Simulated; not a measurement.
# WSe2: the cost of one run

Program: an electronic-structure code. Level of theory: DFT PBE+D3(BJ), scalar-relativistic, plane waves, PAW. These are calculated values, not measurements.

## Step 1: The starting structure

The structure is trigonal, space group P-3m1 (No. 164). Conventional cell: a = 3.244 Å, b = 3.244 Å, c = 32.000 Å, α = 90.00°, β = 90.00°, γ = 120.00°. W (site symmetry -3m) has 6 Se at 2.56 Å as nearest neighbours. Around Se (site symmetry 3m) lie 3 W at 2.56 Å.

Coordinates:

```
CELL_PARAMETERS angstrom
3.24379 0.00000 0.00000
-1.62190 2.80921 0.00000
0.00000 0.00000 32.00000
ATOMIC_POSITIONS crystal
W 0.00000 0.00000 0.50000
Se 0.33333 0.66667 0.55435
Se 0.66667 0.33333 0.44565
```

This sheet was relaxed beforehand with the same method; its gap on the mesh is none (metal).

## Step 2: Plan of the scan

Atoms count from 1 in the order of the input.

The upper layer of a bilayer is slid over the lower one; relaxed at each slide: nothing; the origin of the map has Se6 above Se2; the distance between the facing planes is held at 3.56 Å.

First coordinate, slide of the upper layer along the first cell vector, from Se6 above Se2: 6 values from 0.000 to 0.833, periodic. Second coordinate, slide of the upper layer along the second cell vector, from Se6 above Se2: 6 values from 0.000 to 0.833, periodic.

Nothing else is relaxed. Points are written as (first, second).

The two vectors of the plane (Å): (3.244, 0.000, 0.000); (-1.622, 2.809, 0.000).

## Step 3: Point (0/6, 0/6) of the map's two axes

The cell repeats along c, and a dipole correction in the vacuum removes the field between the copies.

Input file input.yaml:

```yaml
crystal:
  lattice:
    - [3.2437932407, 0.0, 0.0]
    - [-1.6218966203, 2.8092073511, 0.0]
    - [0.0, 0.0, 24.4567228119]
  atoms:
    - { symbol: W, position: [0.0, 0.0, 0.2551110691] }
    - { symbol: Se, position: [0.3333333333, 0.6666666667, 0.3262236509] }
    - { symbol: Se, position: [0.6666666667, 0.3333333333, 0.1839984872] }
    - { symbol: W, position: [-0.3333333333, 0.3333333333, 0.5428994805] }
    - { symbol: Se, position: [0.0, 1.0, 0.6140120623] }
    - { symbol: Se, position: [0.3333333333, 0.6666666667, 0.4717868986] }
basis:
  ecutwfc: 420
kpoints:
  mp_grid: { grid: [12, 12, 1] }
hamiltonian:
  xc: pbe
  dispersion: d3bj
scf:
  occupations: { method: gaussian, width: 0.1 }
output:
  forces: true
  eigenvalues: true
efield:
  axis: 3
  dipole_correction: true
  ramp_width: 0.04
```

Command:

```console
> dft run input.yaml --threads 1 --pin off --max-ram 3072MiB --backend cpu --events-out ev --progress --plain --runs-dir out
```

What time and memory should one allow on 1 thread of Intel Xeon Platinum 8259CL at 2.50GHz (Skylake/Cascade Lake), shared host?

About 18 s, with a peak of 0.64 GiB.
